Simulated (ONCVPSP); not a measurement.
**Es, ONCV: a sweep of the qcut of the d channel**

Aim: generate and test one potential in full, then change the qcut of the d channel and see what happens to hardness, ghosts and transferability.

The numbers are computed with ONCVPSP 4.0.1 (Wu-Cohen, scalar-relativistic, spin-unpolarised reference atom).

## (1) Settings

Typed settings, in words:

```
element                 : einsteinium (Es, Z = 99)
type                    : optimised norm-conserving Vanderbilt (ONCV)
frozen core             : [Xe] 4f14 5d10
valence charge          : 21
reference configuration : 5f11 6s2 6p6 7s2
partial waves           : 6s+7s: rc 1.90 bohr, ncon 3, nbas 6, qcut 5.5 1/bohr, 2 projectors; 6p: rc 2.20 bohr, ncon 3, nbas 6, qcut 7.7 1/bohr, 2 projectors, debl 2.6 Ha; d scattering state at 0.35 Ha: rc 2.20 bohr, ncon 4, nbas 7, qcut 4.8 1/bohr, 2 projectors, debl 3.6 Ha; 5f: rc 1.15 bohr, ncon 4, nbas 8, qcut 14.1 1/bohr, 2 projectors, debl 1.1 Ha
local potential         : polynomial inside 0.95 bohr (lpopt 5, dvloc0 2 Ha)
core correction         : Teter function, fcfact 1.75, rcfact 1.15
```

## (2) Generation of the first potential

The input, Es.dat:

```
# ATOM AND REFERENCE CONFIGURATION
# atsym  z   nc   nv     iexc    psfile
  Es 99.00   13    4  -118130      upf
#
#   n    l    f
    1    0    2.00
    2    0    2.00
    2    1    6.00
    3    0    2.00
    3    1    6.00
    3    2   10.00
    4    0    2.00
    4    1    6.00
    4    2   10.00
    4    3   14.00
    5    0    2.00
    5    1    6.00
    5    2   10.00
    5    3   11.00
    6    0    2.00
    6    1    6.00
    7    0    2.00
#
# PSEUDOPOTENTIAL AND OPTIMIZATION
# lmax
    3
#
#   l,   rc,      ep,       ncon, nbas, qcut
    0    1.90    0.00    3    6    5.50
    1    2.20    0.00    3    6    7.70
    2    2.20    0.35    4    7    4.80
    3    1.15    0.00    4    8   14.10
#
# LOCAL POTENTIAL
# lloc, lpopt,  rc(5),   dvloc0
    4    5    0.95    2.00
#
# VANDERBILT-KLEINMAN-BYLANDER PROJECTORs
# l, nproj, debl
    0    2    1.70
    1    2    2.60
    2    2    3.60
    3    2    1.10
#
# MODEL CORE CHARGE
# icmod, fcfact, rcfact
    3    1.75    1.15
#
# LOG DERIVATIVE ANALYSIS
# epsh1, epsh2, depsh
   -4.00    5.00    0.02
#
# OUTPUT GRID
# rlmax, drl
    6.00    0.01
#
# TEST CONFIGURATIONS
# ncnf
    4
# nvcnf
#   n    l    f
    4
    5    3   11.00
    6    0    2.00
    6    1    6.00
    7    0    1.00
#
    4
    5    3   11.00
    6    0    2.00
    6    1    6.00
    7    0    0.00
#
    4
    5    3   10.00
    6    0    2.00
    6    1    6.00
    7    0    0.00
#
    4
    5    3   11.00
    6    0    2.00
    6    1    5.00
    7    0    2.00
#
```

On the command line:

```sh
$ oncvpsp.x < Es.dat > Es.out
```

What the program wrote to Es.out (without the consistency checks and plot data):

```text
ONCVPSP  (Optimized Norm-Conservinng Vanderbilt PSeudopotential)
scalar-relativistic version 4.0.1

#   n    l    f        energy (Ha)
    1    0    2.00    -5.1215827E+03
    2    0    2.00    -9.8550346E+02
    2    1    6.00    -7.9384944E+02
    3    0    2.00    -2.5447823E+02
    3    1    6.00    -2.0224114E+02
    3    2   10.00    -1.6236974E+02
    4    0    2.00    -6.7492237E+01
    4    1    6.00    -5.0507045E+01
    4    2   10.00    -3.5323497E+01
    4    3   14.00    -1.9868400E+01
    5    0    2.00    -1.5425178E+01
    5    1    6.00    -1.0000181E+01
    5    2   10.00    -4.8307626E+00
    5    3   11.00    -1.6657640E-01
    6    0    2.00    -2.1390725E+00
    6    1    6.00    -9.0268326E-01
    7    0    2.00    -1.4830541E-01

Reference configufation results
  iterations    37
  all-electron total energy (Ha)   -3.38290463D+04

Begin loop to  construct optimized pseudo wave functions
and semi-local pseudopoentials for all angular momenta

Calculating optimized projector #   1

 for l=   0

    Fraction of norm inside rc  0.926831
    Optimizing pswf for qcut=   5.50 a_B^-1,  ecut=  15.14 Ha
    Residual kinetic energy error=  5.03D-05 Ha

    Energy error per electron        Cutoff
         Ha          eV             Ha
         0.01000     0.27211        9.07
         0.00100     0.02721       11.98
         0.00010     0.00272       14.41
         0.00001     0.00027       31.95

Calculating optimized projector #   2

 for l=   0

    Fraction of norm inside rc  0.044283
    Optimizing pswf for qcut=   5.50 a_B^-1,  ecut=  15.14 Ha
    Residual kinetic energy error=  2.72D-05 Ha

    Energy error per electron        Cutoff
         Ha          eV             Ha
         0.01000     0.27211        6.45
         0.00100     0.02721       10.90
         0.00010     0.00272       13.70
         0.00001     0.00027       20.64

   Wellstate for l =  1  n =  8
     eigenvalue =   1.6973
     asymptotic potential =   2.1973
     half-point radius =  3.9935

Calculating optimized projector #   1

 for l=   1

    Fraction of norm inside rc  0.852001
    Optimizing pswf for qcut=   7.69 a_B^-1,  ecut=  29.58 Ha
    Residual kinetic energy error=  6.14D-08 Ha

    Energy error per electron        Cutoff
         Ha          eV             Ha
         0.01000     0.27211       10.14
         0.00100     0.02721       14.96
         0.00010     0.00272       18.25
         0.00001     0.00027       20.86

Calculating optimized projector #   2

 for l=   1

    Fraction of norm inside rc  0.142476
    Optimizing pswf for qcut=   7.69 a_B^-1,  ecut=  29.58 Ha
    Residual kinetic energy error=  1.23D-08 Ha

    Energy error per electron        Cutoff
         Ha          eV             Ha
         0.01000     0.27211       11.29
         0.00100     0.02721       16.62
         0.00010     0.00272       20.33
         0.00001     0.00027       23.28

WARNING wellstate: moderately localized bound state found for n= 6 l=  2
WARNING scattering state with energy  0.05000000
WARNING will be used for the first projector

   Wellstate for l =  2  n =  6
     eigenvalue =   0.0500
     asymptotic potential =   0.5500
     half-point radius =  4.3555

   Wellstate for l =  2  n =  9
     eigenvalue =   3.6500
     asymptotic potential =   4.1500
     half-point radius =  4.3234

Calculating optimized projector #   1

 for l=   2

    Fraction of norm inside rc  0.388933
    Optimizing pswf for qcut=   4.80 a_B^-1,  ecut=  11.54 Ha
    Residual kinetic energy error=  3.39D-05 Ha

    Energy error per electron        Cutoff
         Ha          eV             Ha
         0.01000     0.27211        4.55
         0.00100     0.02721        6.25
         0.00010     0.00272        7.76
         0.00001     0.00027       27.32

Calculating optimized projector #   2

 for l=   2

    Fraction of norm inside rc  0.112684
    Optimizing pswf for qcut=   4.80 a_B^-1,  ecut=  11.54 Ha
    Residual kinetic energy error=  7.05D-04 Ha

    Energy error per electron        Cutoff
         Ha          eV             Ha
         0.01000     0.27211        7.08
         0.00100     0.02721       10.32
         0.00010     0.00272       33.59
         0.00001     0.00027       45.72

   Wellstate for l =  3  n =  6
     eigenvalue =   0.9334
     asymptotic potential =   1.4334
     half-point radius =  3.9836

Calculating optimized projector #   1

 for l=   3

    Fraction of norm inside rc  0.595739
    Optimizing pswf for qcut=  14.10 a_B^-1,  ecut=  99.34 Ha
    Residual kinetic energy error=  4.19D-06 Ha

    Energy error per electron        Cutoff
         Ha          eV             Ha
         0.01000     0.27211       64.46
         0.00100     0.02721       77.43
         0.00010     0.00272       87.30
         0.00001     0.00027       95.46

Calculating optimized projector #   2

 for l=   3

    Fraction of norm inside rc  0.061553
    Optimizing pswf for qcut=  14.10 a_B^-1,  ecut=  99.34 Ha
    Residual kinetic energy error=  8.33D-07 Ha

    Energy error per electron        Cutoff
         Ha          eV             Ha
         0.01000     0.27211       52.51
         0.00100     0.02721       68.46
         0.00010     0.00272       81.01
         0.00001     0.00027       90.73

Construct Vanderbilt / Kleinmman-Bylander projectors

B matrix Hermiticity error, ll=   0
   1   2    2.2575E-04

  Orthonormal projector coefficients  1.9709E+01  1.6338E+00

B matrix Hermiticity error, ll=   1
   1   2   -3.3267E-04

  Orthonormal projector coefficients  1.4522E+01  1.2010E+00

B matrix Hermiticity error, ll=   2
   1   2    2.3555E-04

  Orthonormal projector coefficients  9.6717E+00  8.2688E-01

B matrix Hermiticity error, ll=   3
   1   2    2.0898E-04

  Orthonormal projector coefficients -7.2974E+00 -1.7208E+00

Model core correction analysis
  based on d2Exc/dn_idn_j

d2excae - all-electron derivatives

   -1.492054D-02   -1.419711D-02   -1.050706D-02   -1.886522D-03
   -1.419701D-02   -2.066040D-02   -1.618929D-02   -1.116443D-03
   -1.050692D-02   -1.618924D-02   -1.864693D-02   -3.319199D-03
   -1.885952D-03   -1.116393D-03   -3.318549D-03   -2.861308D-02

d2excps - pseudofunction derivatives with no core correction

   -2.627227D-02   -2.208967D-02   -1.391037D-02   -2.428090D-03
   -2.208958D-02   -2.326009D-02   -1.719330D-02   -1.364538D-03
   -1.391029D-02   -1.719319D-02   -1.942200D-02   -3.394598D-03
   -2.427541D-03   -1.364150D-03   -3.393946D-03   -2.863226D-02

rms 2nd derivative error    4.233120E-03

rmatch, rhocmatch    0.9376   17.1448

Teter function model core charge with specified parameters

d2excps - pseudofunction derivatives with core correction

   -2.319481D-02   -2.006425D-02   -1.340666D-02   -2.268006D-03
   -2.006423D-02   -2.126609D-02   -1.683384D-02   -1.206276D-03
   -1.340655D-02   -1.683378D-02   -1.930497D-02   -3.368062D-03
   -2.267447D-03   -1.206228D-03   -3.367411D-03   -2.861967D-02

rms 2nd derivative error    3.123195E-03

Pseudoatom total energy -143.882968

Diagnostic tests using Vanderbilt-Kleinman-Bylander pseudopotentials
  1 or more projectors used as specified by nproj input data

   l    rcore       rmatch      e in        delta e   norm test  slope test

   0   1.9107304   1.9687443  -2.1390725   0.0000257   1.0002195   1.0002245
   0   1.9107304   1.9687443  -0.1483054   0.0000027   1.0000399   1.0000328

   1   2.2057229   2.2726934  -0.9026833  -0.0000015   1.0001216   1.0001270
   1   2.2057229   2.2726934   1.6973167   0.0000423   1.0002199   1.0002199

   2   2.2057229   2.2726934   0.0500000   0.0000021   1.0000505   1.0000505
   2   2.2057229   2.2726934   3.6500000   0.0000897   0.9999264   0.9999264

   3   1.1560298   1.1911294  -0.1665764  -0.0002723   1.0002523   0.9998084
   3   1.1560298   1.1911294   0.9334236  -0.0007159   1.0007774   1.0007774

 Testing for bound ghosts
   n   l    E NL Schr. Eq   E Basis Diag.   E Cutoff

       0                      -12.395404     35.21  WARNING - GHOST(-)
   1   0       -2.139047       -2.139002     35.21
   2   0       -0.148303       -0.094762     35.21

       1                       -4.157612     31.98  WARNING - GHOST(-)
   2   1       -0.902685       -0.902638     31.98

   3   2       -0.023403       -0.000745     52.81

   4   3       -0.166849       -0.156737    290.61

 Testing for highly-localized positive-energy ghosts
       l    <radius>/rc     E Basis Diag.   E Cutoff

       2        0.272337        3.048038     52.81  WARNING - GHOST(+)

Test configuration 0

   n   l     f        eae           eps        diff
   1   0  2.0000-5121.58271834
   2   0  2.0000 -985.50345974
   2   1  6.0000 -793.84943625
   3   0  2.0000 -254.47822786
   3   1  6.0000 -202.24114144
   3   2 10.0000 -162.36974365
   4   0  2.0000  -67.49223739
   4   1  6.0000  -50.50704533
   4   2 10.0000  -35.32349704
   4   3 14.0000  -19.86840048
   5   0  2.0000  -15.42517780
   5   1  6.0000  -10.00018105
   5   2 10.0000   -4.83076261
   5   3 11.0000   -0.16657640   -0.16684866   -2.72D-04
   6   0  2.0000   -2.13907252   -2.13904681    2.57D-05
   6   1  6.0000   -0.90268326   -0.90268479   -1.52D-06
   7   0  2.0000   -0.14830541   -0.14830272    2.69D-06

    Total energies and differences
      AE_ref= -3.38290463D+04  AE_tst= -3.38290463D+04  dif=  0.00D+00
      PS_ref= -1.43882968D+02  PS_tst= -1.43882968D+02  dif=  2.56D-13
      PSP excitation error= -2.56D-13

Test configuration 1

   n   l     f        eae           eps        diff
   1   0  2.0000-5121.83085828
   2   0  2.0000 -985.75065561
   2   1  6.0000 -794.09664453
   3   0  2.0000 -254.72459393
   3   1  6.0000 -202.48750099
   3   2 10.0000 -162.61612526
   4   0  2.0000  -67.73872632
   4   1  6.0000  -50.75355534
   4   2 10.0000  -35.56999946
   4   3 14.0000  -20.11481450
   5   0  2.0000  -15.67178286
   5   1  6.0000  -10.24699808
   5   2 10.0000   -5.07796804
   5   3 11.0000   -0.41449341   -0.41493013   -4.37D-04
   6   0  2.0000   -2.38882102   -2.38862483    1.96D-04
   6   1  6.0000   -1.15209403   -1.15201797    7.61D-05
   7   0  1.0000   -0.34516434   -0.34514892    1.54D-05

    Total energies and differences
      AE_ref= -3.38290463D+04  AE_tst= -3.38288015D+04  dif=  2.45D-01
      PS_ref= -1.43882968D+02  PS_tst= -1.43637995D+02  dif=  2.45D-01
      PSP excitation error= -1.88D-04

Test configuration 2

   n   l     f        eae           eps        diff
   1   0  2.0000-5122.11745441
   2   0  2.0000 -986.03574684
   2   1  6.0000 -794.38174693
   3   0  2.0000 -255.00840066
   3   1  6.0000 -202.77129597
   3   2 10.0000 -162.89995449
   4   0  2.0000  -68.02271831
   4   1  6.0000  -51.03757564
   4   2 10.0000  -35.85400570
   4   3 14.0000  -20.39868494
   5   0  2.0000  -15.95590926
   5   1  6.0000  -10.53142043
   5   2 10.0000   -5.36292014
   5   3 11.0000   -0.69979799   -0.70054387   -7.46D-04
   6   0  2.0000   -2.67686771   -2.67646112    4.07D-04
   6   1  6.0000   -1.43769159   -1.43744761    2.44D-04

    Total energies and differences
      AE_ref= -3.38290463D+04  AE_tst= -3.38283480D+04  dif=  6.98D-01
      PS_ref= -1.43882968D+02  PS_tst= -1.43184173D+02  dif=  6.99D-01
      PSP excitation error= -4.89D-04

Test configuration 3

   n   l     f        eae           eps        diff
   1   0  2.0000-5122.69947924
   2   0  2.0000 -986.62670092
   2   1  6.0000 -794.97231444
   3   0  2.0000 -255.60858301
   3   1  6.0000 -203.37149850
   3   2 10.0000 -163.49990398
   4   0  2.0000  -68.62135257
   4   1  6.0000  -51.63581838
   4   2 10.0000  -36.45224206
   4   3 14.0000  -20.99794165
   5   0  2.0000  -16.55139806
   5   1  6.0000  -11.12321988
   5   2 10.0000   -5.94728347
   5   3 10.0000   -1.24555205   -1.24719931   -1.65D-03
   6   0  2.0000   -3.20598065   -3.21072967   -4.75D-03
   6   1  6.0000   -1.92315907   -1.92286366    2.95D-04

    Total energies and differences
      AE_ref= -3.38290463D+04  AE_tst= -3.38273789D+04  dif=  1.67D+00
      PS_ref= -1.43882968D+02  PS_tst= -1.42215658D+02  dif=  1.67D+00
      PSP excitation error=  9.33D-05

Test configuration 4

   n   l     f        eae           eps        diff
   1   0  2.0000-5122.00009758
   2   0  2.0000 -985.91228570
   2   1  6.0000 -794.25869140
   3   0  2.0000 -254.87928398
   3   1  6.0000 -202.64218578
   3   2 10.0000 -162.77091212
   4   0  2.0000  -67.89386281
   4   1  6.0000  -50.90887133
   4   2 10.0000  -35.72525845
   4   3 14.0000  -20.26940810
   5   0  2.0000  -15.82736614
   5   1  6.0000  -10.40399653
   5   2 10.0000   -5.23693609
   5   3 11.0000   -0.56666496   -0.56669053   -2.56D-05
   6   0  2.0000   -2.54284432   -2.54177537    1.07D-03
   6   1  5.0000   -1.28595127   -1.28723458   -1.28D-03
   7   0  2.0000   -0.40273882   -0.40261810    1.21D-04

    Total energies and differences
      AE_ref= -3.38290463D+04  AE_tst= -3.38279588D+04  dif=  1.09D+00
      PS_ref= -1.43882968D+02  PS_tst= -1.42792640D+02  dif=  1.09D+00
      PSP excitation error= -2.77D-03
```

It took 6.2 s on 1 thread, shared host.

The projector energies used in the d channel were 0.050, 3.650 Ha; the program set a typed value aside.

All-electron and pseudo partial waves u(r) = r·R(r), from the program's wave files:

```
r (bohr)    6s AE   6s PS
   0.110  -0.2641  0.0943
   0.220   0.4152  0.1934
   0.330  -0.0923  0.3003
   0.440  -0.5708  0.4151
   0.550  -0.4789  0.5347
   0.660  -0.0609  0.6529
   0.770   0.3977  0.7618
   0.880   0.7522  0.8532
   0.990   0.9684  0.9195
   1.100   1.0629  0.9555
   1.210   1.0680  0.9592
   1.320   1.0151  0.9316
   1.430   0.9291  0.8770
   1.540   0.8277  0.8017
   1.650   0.7229  0.7134
   1.760   0.6218  0.6199
   1.870   0.5286  0.5285
   1.980   0.4452  0.4451
   2.090   0.3722  0.3721
   2.200   0.3092  0.3092
   2.310   0.2556  0.2555
   2.420   0.2104  0.2103
   2.530   0.1726  0.1725
   2.640   0.1411  0.1411
   2.750   0.1151  0.1151
   2.860   0.0937  0.0937
```

Densities times 4π (e/bohr³); a dash where the program caps the true core:

```
r (bohr)  pseudo valence  true core  model core
   0.110           1.627          –       29.03
   0.330           6.181          –       22.25
   0.550           22.07          –       12.89
   0.770           22.94       49.7       5.454
   0.990           15.01      11.99       1.574
   1.210           9.295      2.515      0.2662
   1.430            5.59     0.5112     0.01635
   1.650           3.208     0.1043     9.4e-05
   1.870           1.774    0.02155   0.0005101
   2.090          0.9799   0.004519   1.938e-05
   2.310           0.559  0.0009624   2.593e-05
   2.530          0.3361  0.0002072   1.044e-05
   2.750          0.2152  4.512e-05   5.602e-07
```

## (3) The configuration tests of the same run

Excitation and ionisation energies from 5f11 6s2 6p6 7s2, with the error of the potential.

```csv
valence configuration,charge,ΔE all-electron (eV),error AE − PS (meV)
5f11 6s2 6p6 7s1,+1,6.661,-5.1
5f11 6s2 6p6 7s0,+2,19.002,-13
5f10 6s2 6p6 7s0,+3,45.372,+2.5
5f11 6s2 6p5 7s2,+1,29.594,-75
```

## (4) Does it scatter like the atom?

Taken from the files of the generation run. The phase is arctan(r·R′/R) of the radial function R, unwrapped, with energies in Ha. A pole is an energy at which the radial function vanishes at the test radius. The pseudo phase is shifted by a multiple of π to meet the all-electron one at the reference energy. Levels narrower than the energy grid can be missing from the poles. The last column is the largest difference on the grid between −0.5 and +0.5 Ha.

| channel | radius (bohr) | reference (Ha) | poles AE | poles PS | window around the reference with phases within 0.05 rad (Ha) | largest difference near zero (rad) |
| --- | --- | --- | --- | --- | --- | --- |
| s | 1.93 | -0.15 | -1.68 | -1.68 | the whole range | 0.000 |
| p | 2.23 | -0.90 | -0.40 | -0.40 | the whole range | 0.000 |
| d | 2.23 | 0.05 | 1.45 | 1.44, 3.05 | below 3.0 | 0.002 |
| f | 1.17 | -0.17 | 2.50 | 2.50 | the whole range | 0.000 |

Phases (rad) along the scan:

```
E (Ha)    d AE    d PS    s AE    s PS
 -3.98   1.375   1.374   1.228   1.228
 -3.50   1.358   1.357   1.130   1.130
 -3.02   1.335   1.334   0.858   0.858
 -2.54   1.305   1.304  -0.476  -0.476
 -2.06   1.260   1.259  -1.391  -1.391
 -1.58   1.188   1.187  -1.599  -1.599
 -1.10   1.049   1.048  -1.703  -1.704
 -0.62   0.682   0.680  -1.788  -1.788
 -0.14  -0.425  -0.425  -1.885  -1.885
  0.34  -1.184  -1.185  -2.029  -2.029
  0.82  -1.425  -1.426  -2.306  -2.307
  1.30  -1.543  -1.544  -2.944  -2.953
  1.78  -1.626  -1.628  -3.788  -3.803
  2.26  -1.706  -1.710  -4.210  -4.222
  2.74  -1.817  -1.825  -4.397  -4.409
  3.22  -2.044  -5.175  -4.499  -4.510
  3.70  -2.861  -6.002  -4.563  -4.576
  4.18  -4.070  -7.206  -4.608  -4.625
  4.66  -4.402  -7.540  -4.642  -4.664
```

## (5) Convergence and ghost test

From the same output: the cutoffs (Ha) at which the residual kinetic energy of the hardest occupied pseudo-wave falls to 1 and 0.1 mHa per electron are 77 Ha and 87 Ha.

The program's own ghost test: GHOST(-) flagged for s at -337.3 eV, p at -113.1 eV; GHOST(+) flagged for d at 82.9 eV.

Cutoff (Ha) at which the first wave of each channel reaches a given error (Ha per electron):

```
  error     s     p     d     f
1.0e-02   9.1  10.1   4.5  64.5
3.2e-03  10.7  12.9   5.4  71.4
1.0e-03  12.0  15.0   6.3  77.4
3.2e-04  13.2  16.6   7.0  82.7
1.0e-04  14.4  18.2   7.8  87.3
3.2e-05  20.5  19.5  11.8  91.2
1.0e-05  32.0  20.9  27.3  95.5
```

(Continued in part 2 of 3.)
